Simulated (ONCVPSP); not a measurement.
# Pseudopotential generation for Cu: ONCV, PBE

Aim: build the potential from the settings below, then test how well it stands in for the atom: other configurations, scattering, ghost states and the plane-wave cutoff that it needs.

Program: ONCVPSP 4.0.1. Reference atom: PBE, scalar-relativistic, spherical and spin-unpolarised. All values are calculated.

### Step 1. The design

Typed settings, in words:

| Quantity | Value |
| --- | --- |
| element | copper (Cu, Z = 29) |
| type | optimised norm-conserving Vanderbilt (ONCV) |
| frozen core | [Ne] |
| valence charge | 19 |
| reference configuration | 3s2 3p6 3d9 (charge +2) |
| partial waves | 3s: rc 0.95 bohr, ncon 4, nbas 7, qcut 16.6 1/bohr, 3 projectors, debl 1.6 Ha; 3p: rc 1.10 bohr, ncon 3, nbas 7, qcut 13.5 1/bohr, 2 projectors, debl 2.7 Ha; 3d: rc 1.60 bohr, ncon 5, nbas 10, qcut 10.7 1/bohr, 2 projectors, debl 3.8 Ha |
| local potential | polynomial inside 0.65 bohr (lpopt 5, dvloc0 -1 Ha) |
| core correction | not asked for |

The nodes and maxima of the atom's own shells, from an earlier all-electron run, set the scale for the radii.

All-electron outer shells of the reference configuration (PBE, scalar-relativistic, ld1.x):

| shell | level (eV) | outermost node (bohr) | outermost maximum (bohr) |
| --- | --- | --- | --- |
| 3s | -140.29 | 0.29 | 0.61 |
| 3p | -97.62 | 0.26 | 0.62 |
| 3d | -29.63 | – | 0.60 |
| 4s | -22.35 | 0.88 | 1.95 |
| 4p | -15.35 | 0.95 | 2.36 |

### Step 2. The generation run

File Cu.dat:

```
# ATOM AND REFERENCE CONFIGURATION
# atsym  z   nc   nv     iexc    psfile
  Cu 29.00    3    3        4      upf
#
#   n    l    f
    1    0    2.00
    2    0    2.00
    2    1    6.00
    3    0    2.00
    3    1    6.00
    3    2    9.00
#
# PSEUDOPOTENTIAL AND OPTIMIZATION
# lmax
    2
#
#   l,   rc,      ep,       ncon, nbas, qcut
    0    0.95    0.00    4    7   16.60
    1    1.10    0.00    3    7   13.50
    2    1.60    0.00    5   10   10.70
#
# LOCAL POTENTIAL
# lloc, lpopt,  rc(5),   dvloc0
    4    5    0.65   -1.00
#
# VANDERBILT-KLEINMAN-BYLANDER PROJECTORs
# l, nproj, debl
    0    3    1.60
    1    2    2.70
    2    2    3.80
#
# MODEL CORE CHARGE
# icmod, fcfact, rcfact
    0    0.00    0.00
#
# LOG DERIVATIVE ANALYSIS
# epsh1, epsh2, depsh
   -7.00    5.00    0.04
#
# OUTPUT GRID
# rlmax, drl
    6.00    0.01
#
# TEST CONFIGURATIONS
# ncnf
    4
# nvcnf
#   n    l    f
    4
    3    0    2.00
    3    1    6.00
    3    2   10.00
    4    0    1.00
#
    3
    3    0    2.00
    3    1    6.00
    3    2   10.00
#
    3
    3    0    2.00
    3    1    6.00
    3    2    8.00
#
    4
    3    0    2.00
    3    1    6.00
    3    2    9.00
    4    0    2.00
#
```

Command:

```bash
$ oncvpsp.x < Cu.dat > Cu.out
```

What the program wrote to Cu.out (without the consistency checks and plot data):

```text
ONCVPSP  (Optimized Norm-Conservinng Vanderbilt PSeudopotential)
scalar-relativistic version 4.0.1

#   n    l    f        energy (Ha)
    1    0    2.00    -3.2621756E+02
    2    0    2.00    -3.9990945E+01
    2    1    6.00    -3.4643423E+01
    3    0    2.00    -5.1554172E+00
    3    1    6.00    -3.5874390E+00
    3    2    9.00    -1.0888125E+00

Reference configufation results
  iterations    24
  all-electron total energy (Ha)   -1.65376575D+03

Begin loop to  construct optimized pseudo wave functions
and semi-local pseudopoentials for all angular momenta

WARNING wellstate: negative energy specified for n= 4 l=  0
WARNING scattering state with energy  0.25000000
WARNING will be used for the first projector

   Wellstate for l =  0  n =  5
     eigenvalue =   0.2500
     asymptotic potential =   0.7500
     half-point radius =  3.0695

   Wellstate for l =  0  n =  6
     eigenvalue =   1.8500
     asymptotic potential =   2.3500
     half-point radius =  3.1700

Calculating optimized projector #   1

 for l=   0

    Fraction of norm inside rc  0.829332
    Optimizing pswf for qcut=  16.62 a_B^-1,  ecut= 138.06 Ha
    Residual kinetic energy error=  9.67D-08 Ha

    Energy error per electron        Cutoff
         Ha          eV             Ha
         0.01000     0.27211       65.97
         0.00100     0.02721       84.33
         0.00010     0.00272      100.00
         0.00001     0.00027      113.98

Calculating optimized projector #   2

 for l=   0

    Fraction of norm inside rc  0.019154
    Optimizing pswf for qcut=  16.62 a_B^-1,  ecut= 138.06 Ha
    Residual kinetic energy error=  6.21D-09 Ha

    Energy error per electron        Cutoff
         Ha          eV             Ha
         0.01000     0.27211       43.02
         0.00100     0.02721       65.58
         0.00010     0.00272       84.41
         0.00001     0.00027      100.55

Calculating optimized projector #   3

 for l=   0

    Fraction of norm inside rc  0.016772
    Optimizing pswf for qcut=  16.62 a_B^-1,  ecut= 138.06 Ha
    Residual kinetic energy error=  5.11D-09 Ha

    Energy error per electron        Cutoff
         Ha          eV             Ha
         0.01000     0.27211       44.10
         0.00100     0.02721       66.57
         0.00010     0.00272       85.55
         0.00001     0.00027      101.70

WARNING wellstate: negative energy specified for n= 4 l=  1
WARNING scattering state with energy  0.25000000
WARNING will be used for the first projector

   Wellstate for l =  1  n =  5
     eigenvalue =   0.2500
     asymptotic potential =   0.7500
     half-point radius =  4.0121

Calculating optimized projector #   1

 for l=   1

    Fraction of norm inside rc  0.879061
    Optimizing pswf for qcut=  13.51 a_B^-1,  ecut=  91.28 Ha
    Residual kinetic energy error=  1.92D-08 Ha

    Energy error per electron        Cutoff
         Ha          eV             Ha
         0.01000     0.27211       36.88
         0.00100     0.02721       47.29
         0.00010     0.00272       56.50
         0.00001     0.00027       64.49

Calculating optimized projector #   2

 for l=   1

    Fraction of norm inside rc  0.023459
    Optimizing pswf for qcut=  13.51 a_B^-1,  ecut=  91.28 Ha
    Residual kinetic energy error=  2.64D-09 Ha

    Energy error per electron        Cutoff
         Ha          eV             Ha
         0.01000     0.27211       25.01
         0.00100     0.02721       36.22
         0.00010     0.00272       46.36
         0.00001     0.00027       55.22

   Wellstate for l =  2  n =  6
     eigenvalue =   2.7112
     asymptotic potential =   3.2112
     half-point radius =  3.4671

Calculating optimized projector #   1

 for l=   2

    Fraction of norm inside rc  0.901029
    Optimizing pswf for qcut=  10.70 a_B^-1,  ecut=  57.25 Ha
    Residual kinetic energy error=  3.98D-06 Ha

    Energy error per electron        Cutoff
         Ha          eV             Ha
         0.01000     0.27211       39.21
         0.00100     0.02721       45.79
         0.00010     0.00272       50.88
         0.00001     0.00027       55.21

Calculating optimized projector #   2

 for l=   2

    Fraction of norm inside rc  0.096312
    Optimizing pswf for qcut=  10.70 a_B^-1,  ecut=  57.25 Ha
    Residual kinetic energy error=  2.51D-05 Ha

    Energy error per electron        Cutoff
         Ha          eV             Ha
         0.01000     0.27211       39.15
         0.00100     0.02721       47.23
         0.00010     0.00272       53.43
         0.00001     0.00027       85.26

Construct Vanderbilt / Kleinmman-Bylander projectors

B matrix Hermiticity error, ll=   0
   1   2   -5.8803E-04
   1   3    7.3193E-04
   2   3    3.8930E-05

  Orthonormal projector coefficients  4.3897E+01  5.5149E+00  3.8606E-01

B matrix Hermiticity error, ll=   1
   1   2   -3.6741E-04

  Orthonormal projector coefficients  1.2950E+01  1.7841E+00

B matrix Hermiticity error, ll=   2
   1   2    2.5764E-04

  Orthonormal projector coefficients -7.1105E+00 -3.9776E+00

Pseudoatom total energy -188.699131

Diagnostic tests using Vanderbilt-Kleinman-Bylander pseudopotentials
  1 or more projectors used as specified by nproj input data

   l    rcore       rmatch      e in        delta e   norm test  slope test

   0   0.9503571   0.9792120  -5.1554172  -0.0000119   1.0002410   1.0002612
   0   0.9503571   0.9792120   0.2500000   0.0001103   1.0006088   1.0006088
   0   0.9503571   0.9792120   1.8500000   0.0002004   1.0006481   1.0006481

   1   1.1036626   1.1371722  -3.5874390  -0.0000035   1.0001975   1.0002171
   1   1.1036626   1.1371722   0.2500000   0.0000922   1.0004246   1.0004246

   2   1.6088262   1.6576736  -1.0888125  -0.0000022   1.0001164   1.0001287
   2   1.6088262   1.6576736   2.7111875   0.0000526   1.0001351   1.0001351

 Testing for bound ghosts
   n   l    E NL Schr. Eq   E Basis Diag.   E Cutoff

   1   0       -5.155429       -5.155344    291.10

   2   1       -3.587442       -3.587382    183.34

   3   2       -1.088815       -1.088648    214.43

 Testing for highly-localized positive-energy ghosts
       l    <radius>/rc     E Basis Diag.   E Cutoff

       0        0.805528       38.306936    291.10  WARNING - GHOST(+)

Test configuration 0

   n   l     f        eae           eps        diff
   1   0  2.0000 -326.21755518
   2   0  2.0000  -39.99094519
   2   1  6.0000  -34.64342349
   3   0  2.0000   -5.15541721   -5.15542912   -1.19D-05
   3   1  6.0000   -3.58743895   -3.58744250   -3.55D-06
   3   2  9.0000   -1.08881248   -1.08881468   -2.20D-06

    Total energies and differences
      AE_ref= -1.65376575D+03  AE_tst= -1.65376575D+03  dif=  0.00D+00
      PS_ref= -1.88699131D+02  PS_tst= -1.88699131D+02  dif= -3.35D-12
      PSP excitation error=  3.35D-12

Test configuration 1

   n   l     f        eae           eps        diff
   1   0  2.0000 -325.27451999
   2   0  2.0000  -39.04522397
   2   1  6.0000  -33.69828223
   3   0  2.0000   -4.21529237   -4.21527007    2.23D-05
   3   1  6.0000   -2.65123870   -2.65111916    1.20D-04
   3   2 10.0000   -0.18516466   -0.18565232   -4.88D-04
   4   0  1.0000   -0.16941097   -0.16905154    3.59D-04

    Total energies and differences
      AE_ref= -1.65376575D+03  AE_tst= -1.65484922D+03  dif= -1.08D+00
      PS_ref= -1.88699131D+02  PS_tst= -1.89782784D+02  dif= -1.08D+00
      PSP excitation error=  1.85D-04

Test configuration 2

   n   l     f        eae           eps        diff
   1   0  2.0000 -325.59186900
   2   0  2.0000  -39.35290449
   2   1  6.0000  -34.00678728
   3   0  2.0000   -4.53200588   -4.53131935    6.87D-04
   3   1  6.0000   -2.96913099   -2.96821244    9.19D-04
   3   2 10.0000   -0.50194273   -0.50286381   -9.21D-04

    Total energies and differences
      AE_ref= -1.65376575D+03  AE_tst= -1.65454971D+03  dif= -7.84D-01
      PS_ref= -1.88699131D+02  PS_tst= -1.89483980D+02  dif= -7.85D-01
      PSP excitation error=  8.94D-04

Test configuration 3

   n   l     f        eae           eps        diff
   1   0  2.0000 -326.98917842
   2   0  2.0000  -40.78273461
   2   1  6.0000  -35.43330306
   3   0  2.0000   -5.90521701   -5.90212677    3.09D-03
   3   1  6.0000   -4.32924979   -4.32670707    2.54D-03
   3   2  8.0000   -1.79749025   -1.78898711    8.50D-03

    Total energies and differences
      AE_ref= -1.65376575D+03  AE_tst= -1.65233181D+03  dif=  1.43D+00
      PS_ref= -1.88699131D+02  PS_tst= -1.87268454D+02  dif=  1.43D+00
      PSP excitation error=  3.27D-03

Test configuration 4

   n   l     f        eae           eps        diff
   1   0  2.0000 -325.46576020
   2   0  2.0000  -39.25781283
   2   1  6.0000  -33.90875409
   3   0  2.0000   -4.40982368   -4.40962505    1.99D-04
   3   1  6.0000   -2.84098750   -2.84100320   -1.57D-05
   3   2  9.0000   -0.34980146   -0.34802977    1.77D-03
   4   0  2.0000   -0.21359831   -0.21390428   -3.06D-04

    Total energies and differences
      AE_ref= -1.65376575D+03  AE_tst= -1.65477676D+03  dif= -1.01D+00
      PS_ref= -1.88699131D+02  PS_tst= -1.89710644D+02  dif= -1.01D+00
      PSP excitation error=  5.11D-04
```

Wall time 6.8 s (1 thread of Intel Xeon Platinum 8375C at 2.90GHz, shared host).

The projector energies used in the s channel were -5.155, 0.250, 1.850 Ha; the program set a typed value aside. The projector energies used in the p channel were -3.587, 0.250 Ha; the program set a typed value aside.

Partial waves on a coarse radial grid (AE all-electron, PS pseudo):

```
r (bohr)    3p AE   3p PS   3d AE   3d PS
   0.080  -0.5426  0.0589  0.0660  0.0067
   0.160  -0.5877  0.2222  0.2791  0.0507
   0.240  -0.1381  0.4542  0.5310  0.1557
   0.320   0.4011  0.7077  0.7439  0.3248
   0.400   0.8296  0.9366  0.8933  0.5383
   0.480   1.0990  1.1070  0.9810  0.7616
   0.560   1.2255  1.2027  1.0176  0.9563
   0.640   1.2463  1.2245  1.0171  1.0918
   0.720   1.1984  1.1859  0.9918  1.1535
   0.800   1.1108  1.1057  0.9513  1.1445
   0.880   1.0038  1.0024  0.9021  1.0816
   0.960   0.8909  0.8906  0.8488  0.9882
   1.040   0.7802  0.7800  0.7943  0.8860
   1.120   0.6763  0.6762  0.7402  0.7909
   1.200   0.5817  0.5816  0.6878  0.7105
   1.280   0.4971  0.4971  0.6376  0.6453
   1.360   0.4227  0.4227  0.5900  0.5917
   1.440   0.3580  0.3580  0.5452  0.5454
   1.520   0.3021  0.3021  0.5032  0.5031
   1.600   0.2542  0.2542  0.4640  0.4639
   1.680   0.2133  0.2133  0.4274  0.4273
   1.760   0.1786  0.1786  0.3934  0.3933
   1.840   0.1493  0.1493  0.3618  0.3618
   1.920   0.1246  0.1245  0.3326  0.3325
   2.000   0.1038  0.1037  0.3055  0.3054
   2.080   0.0863  0.0863  0.2804  0.2804
```

### Step 3. The configuration tests of the same run

The tests as a table, with energies relative to 3s2 3p6 3d9.

```tsv
valence configuration	charge	ΔE all-electron (eV)	error AE − PS (meV)
3s2 3p6 3d10 4s1	0	-29.483	+5.0
3s2 3p6 3d10	+1	-21.333	+24
3s2 3p6 3d8	+3	39.020	+89
3s2 3p6 3d9 4s2	0	-27.511	+14
```

### Step 4. Scattering by logarithmic derivatives

Taken from the files of the generation run. The phase is arctan(r·R′/R) of the radial function R, unwrapped, with energies in Ha. A pole is an energy at which the radial function vanishes at the test radius. The pseudo phase is shifted by a multiple of π to meet the all-electron one at the reference energy. Levels narrower than the energy grid can be missing from the poles. The last column is the largest difference on the grid between −0.5 and +0.5 Ha.

```tsv
channel	radius (bohr)	reference (Ha)	poles AE	poles PS	window around the reference with phases within 0.05 rad (Ha)	largest difference near zero (rad)
s	0.96	-5.16	-2.48	-2.48	the whole range	0.000
p	1.12	-3.59	-2.27	-2.27	the whole range	0.000
d	1.63	-1.09	-0.77	-0.77	the whole range	0.001
```

Phases (rad) along the scan:

```
E (Ha)    d AE    d PS    p AE    p PS
 -6.96   1.364   1.364   1.034   1.034
 -6.32   1.350   1.350   0.906   0.906
 -5.68   1.333   1.333   0.662   0.662
 -5.04   1.312   1.312   0.129   0.129
 -4.40   1.285   1.285  -0.679  -0.679
 -3.76   1.247   1.246  -1.175  -1.175
 -3.12   1.188   1.187  -1.407  -1.407
 -2.48   1.079   1.078  -1.538  -1.538
 -1.84   0.761   0.760  -1.627  -1.627
 -1.20  -0.968  -0.968  -1.697  -1.697
 -0.56  -1.698  -1.698  -1.760  -1.760
  0.08  -1.983  -1.984  -1.825  -1.824
  0.72  -2.410  -2.412  -1.897  -1.897
  1.36  -3.351  -3.354  -1.985  -1.985
  2.00  -4.096  -4.096  -2.105  -2.105
  2.64  -4.382  -4.382  -2.281  -2.281
  3.28  -4.518  -4.518  -2.557  -2.558
  3.92  -4.601  -4.601  -2.975  -2.976
  4.56  -4.659  -4.659  -3.462  -3.464
```

### Step 5. Plane-wave cutoff and ghosts

Read off the output, the cutoffs (Ha) at which the residual kinetic energy of the hardest occupied pseudo-wave falls to 1 and 0.1 mHa per electron: 84 Ha and 100 Ha.

The program's own ghost test: no bound ghost flagged; GHOST(+) flagged for s at 1042.4 eV.

Cutoff (Ha) at which the first wave of each channel reaches a given error (Ha per electron):

```
  error      s     p     d
1.0e-02   66.0  36.9  39.2
3.2e-03   75.6  42.2  42.6
1.0e-03   84.3  47.3  45.8
3.2e-04   92.8  52.3  48.5
1.0e-04  100.0  56.5  50.9
3.2e-05  107.0  60.7  53.0
1.0e-05  114.0  64.5  55.2
```

### Step 6. Outcome

| quantity | value |
| --- | --- |
| cutoffs for 1 and 0.1 mHa per electron, occupied waves | 84 Ha and 100 Ha |
| bound ghosts | none found |
| GHOST(+) flags | s at 1042 eV |
| largest test error (AE − PS) | +89 meV, for 3s2 3p6 3d8 |
| largest phase difference near zero energy, channels read | 0.001 rad |
| projector energies reset by the program | s: -5.155, 0.250, 1.850 Ha; p: -3.587, 0.250 Ha |

**Reading.** By total energies transferability is fair: the largest error is 89 meV on 39.0 eV, for 3s2 3p6 3d8. By its cutoff, 84 Ha for the looser tolerance, it is very hard. At the looser tolerance the 3s wave is the slowest; 3p needs 47 Ha. No bound ghost shows below the valence levels. Near zero energy the phases of the channels with partial waves agree within 0.001 rad. The program also flags highly localised states, GHOST(+) (s).
